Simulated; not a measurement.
# Cd2TeO (ordered alloy on zincblende lattice): Wannier functions and tight-binding models, part 4 of 4

Aim: build maximally localised Wannier functions for Cd2TeO (ordered alloy on zincblende lattice) from several sets of trial orbitals, and check spreads and centres, and how well the models interpolate the bands. Plan: PBE, anion s p, 4×4×4; PBE, anion s p, 4×4×2; PBE, anion s p, 6×6×4; PBE, anion p, 4×4×4; PBE, metal d and anion p, 4×4×4; PBE, metal d and anion p, disentangled, 4×4×4; PBE, metal d, 4×4×4; r2SCAN, anion s p, 4×4×4; r2SCAN, metal d and anion p, 4×4×4; r2SCAN, metal d, 4×4×4 (level, trial orbitals, Wannier mesh).

Plane waves, PAW; no spin-orbit coupling unless a run is so named. Earlier steps stand in the parts before.

### 9 r2SCAN, anion s p, 4×4×4

Input file input.yaml:

```yaml
crystal:
  lattice:
    - [4.2051349867, 0.0, 0.0]
    - [0.0, 4.2051349867, 0.0]
    - [0.0, 0.0, 5.4007120652]
  atoms:
    - { symbol: O, position: [0.0, 0.0, 0.0] }
    - { symbol: Cd, position: [0.0, 0.5, 0.8398944457] }
    - { symbol: Te, position: [0.5, 0.5, 0.5] }
    - { symbol: Cd, position: [0.5, 0.0, 0.1601055543] }
kpoints:
  mp_grid: { grid: [6, 6, 4] }
  band_path:
    path:
      - [[0.0, 0.0, 0.0], [2.255027484824e-51, 0.5, 4.302148547861e-67], [0.5, 0.5, 3.474168217366e-33], [0.0, 0.0, 0.0], [-1.335418991916e-49, 4.482923325496e-84, 0.5], [-1.335418991916e-49, 0.5, 0.5], [0.5, 0.5, 0.5], [-1.335418991916e-49, 4.482923325496e-84, 0.5]]
      - [[2.255027484824e-51, 0.5, 4.302148547861e-67], [-1.335418991916e-49, 0.5, 0.5]]
      - [[0.5, 0.5, 3.474168217366e-33], [0.5, 0.5, 0.5]]
    npoints: 10
hamiltonian:
  xc: r2scan
scf:
  occupations: { method: fermi_dirac, width: 0.02 }
  n_extra_bands: 6
output:
  forces: false
  stress: false
  eigenvalues: true
  wannier:
    kmesh: [4, 4, 4]
    projections:
      - { species: O, l: s, shell: 2 }
      - { species: O, l: p, shell: 2 }
      - { species: Te, l: s, shell: 5 }
      - { species: Te, l: p, shell: 5 }
    minimise: true
    write_hr: true
    conv_tol: 1.0e-08
    max_iter: 3000
```

Run with:

```sh
$ dft run input.yaml --threads 4 --pin off --max-ram 3686MiB --backend cpu --events-out ev --progress --plain --runs-dir out
```

What it wrote, shortened:

```text
Warning: RAYON_NUM_THREADS=4 ignored (pool sized by the plan → 4); use --threads N
scf.n_extra_bands = 6 over 31 filled bands (N_el = 62.0): the run solves 37 bands
[...]
Pseudopotentials: kind: paw
Pseudopotential: O, paw, valence charge 6, recommended cutoff 500 eV (meta_gga), O.paw
Pseudopotential: Cd, paw, valence charge 20, recommended cutoff 500 eV (meta_gga), Cd.paw
Pseudopotential: Te, paw, valence charge 16, recommended cutoff 500 eV (meta_gga), Te.paw
[...]
SCF converged after 8 iterations
Free energy (F): -24099.916322 eV
[...]
E sigma→0 (E₀):  -24099.916042 eV
Entropy (-TS):   -0.000560 eV (-0.140 meV/atom)
Fermi energy:    8.743263 eV
[...]
--- Band table (eV; the first three rows and the last of 30) ---
[...]
Wannier search: line search 1 of at most 3000: gauge-dependent spread (as the search counts it) 2.8515604 Å², largest recent change 2.3e-1 Å² and fall left 1.2e-3 Å² against conv_tol 1.0e-8 Å², 0 stops escaped
```

Run time: 19 s. Hardware: 4 threads of Arm Neoverse V1, shared host; peak memory 0.63 GiB.

wannier.win names the bands that the functions span: 14-15, combinations of 26-32 (counted from 1; 31 are filled by count, though the bands overlap). Combinations are drawn from entangled bands, so such a model needn't follow any one band.

The head of wannier.spreads.toml:

```toml
omega_i_ang2 = 15.053756348691678
omega_d_ang2 = 0.0061467203319476955
omega_od_ang2 = 0.8689790256059289
omega_total_ang2 = 15.928882094629556
least_projectability = 0.7050440719792526
b_vectors_match_mmn = true
n_iter = 23
converged = true
rejected_fitted_steps = 0
```

The functions (centres in Å, on-site energies from the highest level of the last filled band):

```tsv
n	x	y	z	spread (Å²)	on-site (eV)	nearest atoms	distance (Å)
1	0.000	0.314	-0.226	1.336	-6.701	O1	0.39
2	0.314	0.000	0.226	1.336	-6.701	O1	0.39
3	-0.314	0.000	0.226	1.336	-6.701	O1	0.39
4	0.000	-0.314	-0.226	1.336	-6.701	O1	0.39
5	1.534	2.103	3.102	2.647	-4.405	Te3	0.70
6	2.103	2.671	2.298	2.647	-4.405	Te3	0.70
7	2.671	2.103	3.102	2.647	-4.405	Te3	0.70
8	2.103	1.534	2.298	2.647	-4.405	Te3	0.70
```

Along the path each interpolated band stays within 0.00, 0.01, 0.10, 0.08, 0.05, 0.24, 0.22, 0.06 eV of the nearest computed level, from the lowest band up.

### 10 r2SCAN, metal d and anion p, 4×4×4

Edit input.yaml of step 9 so:

```diff
@@ -30,5 +30,4 @@
     projections:
-      - { species: O, l: s, shell: 2 }
+      - { species: Cd, l: d, shell: 4 }
       - { species: O, l: p, shell: 2 }
-      - { species: Te, l: s, shell: 5 }
       - { species: Te, l: p, shell: 5 }
@@ -38 +37,5 @@
     max_iter: 3000
+  write_density: true
+  write_potential: true
+  elf: true
+  volumetric_format: npy
```

Run with:

```sh
$ dft run input.yaml --threads 4 --pin off --max-ram 3686MiB --backend cpu --events-out ev --progress --plain --runs-dir out
```

What it wrote, shortened:

```text
Warning: RAYON_NUM_THREADS=4 ignored (pool sized by the plan → 4); use --threads N
scf.n_extra_bands = 6 over 31 filled bands (N_el = 62.0): the run solves 37 bands
[...]
[... 4 set-up lines as earlier in the session ...]
[...]
SCF converged after 8 iterations
Free energy (F): -24099.916322 eV
[...]
E sigma→0 (E₀):  -24099.916042 eV
Entropy (-TS):   -0.000560 eV (-0.140 meV/atom)
Fermi energy:    8.743263 eV
[...]
--- Band table (eV; the first three rows and the last of 30) ---
[...]
Wannier search: line search 1 of at most 3000: gauge-dependent spread (as the search counts it) 0.8337372 Å², largest recent change 3.2e-1 Å² and fall left 3.4e-4 Å² against conv_tol 1.0e-8 Å², 0 stops escaped
```

Run time: 21 s. Hardware: 4 threads of Arm Neoverse V1, shared host; peak memory 0.67 GiB.

wannier.win names the bands that the functions span: 16-25, combinations of 26-32 (counted from 1; 31 are filled by count, though the bands overlap). Combinations are drawn from entangled bands, so such a model needn't follow any one band.

The head of wannier.spreads.toml:

```toml
omega_i_ang2 = 18.340157530926945
omega_d_ang2 = 0.009866984361387162
omega_od_ang2 = 0.8222225044964327
omega_total_ang2 = 19.172247019784763
least_projectability = 0.7089600587880963
b_vectors_match_mmn = true
n_iter = 11
converged = true
rejected_fitted_steps = 0
```

The functions (centres in Å, on-site energies from the highest level of the last filled band):

```tsv
n	x	y	z	spread (Å²)	on-site (eV)	nearest atoms	distance (Å)
1	0.000	2.103	4.546	0.614	-7.952	Cd2	0.01
2	0.000	2.103	4.496	0.931	-7.931	Cd2	0.04
3	0.000	2.103	4.516	0.581	-7.930	Cd2	0.02
4	0.000	2.103	4.503	0.694	-7.997	Cd2	0.03
5	0.000	2.103	4.534	0.562	-8.122	Cd2	0.00
6	2.103	0.000	0.854	0.614	-7.952	Cd4	0.01
7	2.103	0.000	0.885	0.581	-7.930	Cd4	0.02
8	2.103	0.000	0.905	0.931	-7.931	Cd4	0.04
9	2.103	0.000	0.898	0.694	-7.997	Cd4	0.03
10	2.103	0.000	0.866	0.562	-8.122	Cd4	0.00
11	0.000	0.000	0.000	1.116	-2.558	O1	0.00
12	0.000	0.000	0.051	1.318	-3.697	O1	0.05
13	0.000	0.000	-0.051	1.318	-3.697	O1	0.05
14	2.103	2.103	2.700	3.216	-3.208	Te3	0.00
15	2.103	2.103	2.908	2.720	-2.224	Te3	0.21
16	2.103	2.103	2.493	2.720	-2.224	Te3	0.21
```

Along the path each interpolated band stays within 0.01, 0.00, 0.01, 0.01, 0.00, 0.00, 0.00, 0.00, 0.00, 0.00, 0.05, 0.06 and so on, 0.24 at most for the rest, eV of the nearest computed level, from the lowest band up.

### 11 r2SCAN, metal d, 4×4×4

Edit input.yaml of step 10 so:

```diff
@@ -29,6 +29,3 @@
     kmesh: [4, 4, 4]
-    projections:
-      - { species: Cd, l: d, shell: 4 }
-      - { species: O, l: p, shell: 2 }
-      - { species: Te, l: p, shell: 5 }
+    projections: [{ species: Cd, l: d, shell: 4 }]
     minimise: true
@@ -37,5 +34 @@
     max_iter: 3000
-  write_density: true
-  write_potential: true
-  elf: true
-  volumetric_format: npy
```

Run with:

```sh
$ dft run input.yaml --threads 4 --pin off --max-ram 3686MiB --backend cpu --events-out ev --progress --plain --runs-dir out
```

What it wrote, shortened:

```text
Warning: RAYON_NUM_THREADS=4 ignored (pool sized by the plan → 4); use --threads N
scf.n_extra_bands = 6 over 31 filled bands (N_el = 62.0): the run solves 37 bands
[...]
[... 4 set-up lines as earlier in the session ...]
[...]
SCF converged after 8 iterations
Free energy (F): -24099.916322 eV
[...]
E sigma→0 (E₀):  -24099.916042 eV
Entropy (-TS):   -0.000560 eV (-0.140 meV/atom)
Fermi energy:    8.743263 eV
[...]
--- Band table (eV; the first three rows and the last of 30) ---
[...]
Wannier search: line search 1 of at most 3000: gauge-dependent spread (as the search counts it) 0.1441435 Å², largest recent change 7.0e-3 Å² and fall left 2.6e-6 Å² against conv_tol 1.0e-8 Å², 0 stops escaped
```

Wall time 16 s (4 threads of Arm Neoverse V1, shared host); peak memory 0.63 GiB.

wannier.win names the bands that the functions span: 16-25 (counted from 1; 31 are filled by count, though the bands overlap).

The head of wannier.spreads.toml:

```toml
omega_i_ang2 = 9.257040804450149
omega_d_ang2 = 0.009551752376113332
omega_od_ang2 = 0.12403192619693951
omega_total_ang2 = 9.390624483023203
least_projectability = 0.708960058769237
b_vectors_match_mmn = true
n_iter = 22
converged = true
rejected_fitted_steps = 0
```

The functions (centres in Å, on-site energies from the highest level of the last filled band):

```tsv
n	x	y	z	spread (Å²)	on-site (eV)	nearest atoms	distance (Å)
1	0.000	2.103	4.519	0.653	-8.325	Cd2	0.02
2	0.000	2.103	4.413	1.395	-8.334	Cd2	0.12
3	0.000	2.043	4.545	0.980	-8.177	Cd2	0.06
4	0.000	2.162	4.545	0.980	-8.177	Cd2	0.06
5	0.000	2.103	4.546	0.687	-8.237	Cd2	0.01
6	2.103	0.000	0.882	0.653	-8.325	Cd4	0.02
7	2.162	0.000	0.856	0.980	-8.177	Cd4	0.06
8	2.103	0.000	0.988	1.395	-8.334	Cd4	0.12
9	2.043	0.000	0.856	0.980	-8.177	Cd4	0.06
10	2.103	0.000	0.854	0.687	-8.237	Cd4	0.01
```

Along the path each interpolated band stays within 0.00, 0.00, 0.01, 0.01, 0.01, 0.01, 0.00, 0.00, 0.00, 0.01 eV of the nearest computed level, from the lowest band up.

### 12 Comparison

```tsv
run	functions	total spread (Å²)	invariant part (Å²)	mean spread (Å²)	largest miss of a band (eV)	time
PBE, anion s p, 4×4×4	8	16.350	15.471	2.044	0.41	11 s
PBE, anion s p, 4×4×2	8	15.283	14.374	1.910	0.56	11 s
PBE, anion s p, 6×6×4	8	17.116	16.285	2.139	0.41	14 s
PBE, anion p, 4×4×4	6	15.716	15.328	2.619	0.41	11 s
PBE, metal d and anion p, 4×4×4	16	19.573	18.694	1.223	0.41	12 s
PBE, metal d and anion p, disentangled, 4×4×4	16	22.403	21.382	1.400	1.75	15 s
PBE, metal d, 4×4×4	10	9.492	9.358	0.949	0.01	9.2 s
r2SCAN, anion s p, 4×4×4	8	15.929	15.054	1.991	0.24	19 s
r2SCAN, metal d and anion p, 4×4×4	16	19.172	18.340	1.198	0.24	21 s
r2SCAN, metal d, 4×4×4	10	9.391	9.257	0.939	0.01	16 s
```

### 13 What came out

What follows sums up all 4 parts.

```
                                                   quantity                                 value
                        total spread, PBE, anion s p, 4×4×4             16.35 Å² over 8 functions
                        total spread, PBE, anion s p, 4×4×2             15.28 Å² over 8 functions
                        total spread, PBE, anion s p, 6×6×4             17.12 Å² over 8 functions
                          total spread, PBE, anion p, 4×4×4             15.72 Å² over 6 functions
              total spread, PBE, metal d and anion p, 4×4×4            19.57 Å² over 16 functions
total spread, PBE, metal d and anion p, disentangled, 4×4×4            22.40 Å² over 16 functions
                          total spread, PBE, metal d, 4×4×4             9.49 Å² over 10 functions
                     total spread, r2SCAN, anion s p, 4×4×4             15.93 Å² over 8 functions
           total spread, r2SCAN, metal d and anion p, 4×4×4            19.17 Å² over 16 functions
                       total spread, r2SCAN, metal d, 4×4×4             9.39 Å² over 10 functions
                                   centres of the first set  0.39 to 0.71 Å from the nearest atom
```

**Reading.** With PBE, anion s p, 4×4×4 the 8 functions move off the atoms, with a mean spread of 2.04 Å²; 95 % of the total is gauge invariant. The total spread goes from 15.28 Å² on 4×4×2 to 17.12 Å² on 6×6×4: finite differences in k understate it on coarse meshes, while the largest miss of a band goes from 0.56 to 0.41 eV. On one set and mesh the functional gives 16.35 (PBE), 15.93 (r2SCAN) Å². The disentangled models miss some band by up to 1.8 eV, which may lie outside their frozen windows.
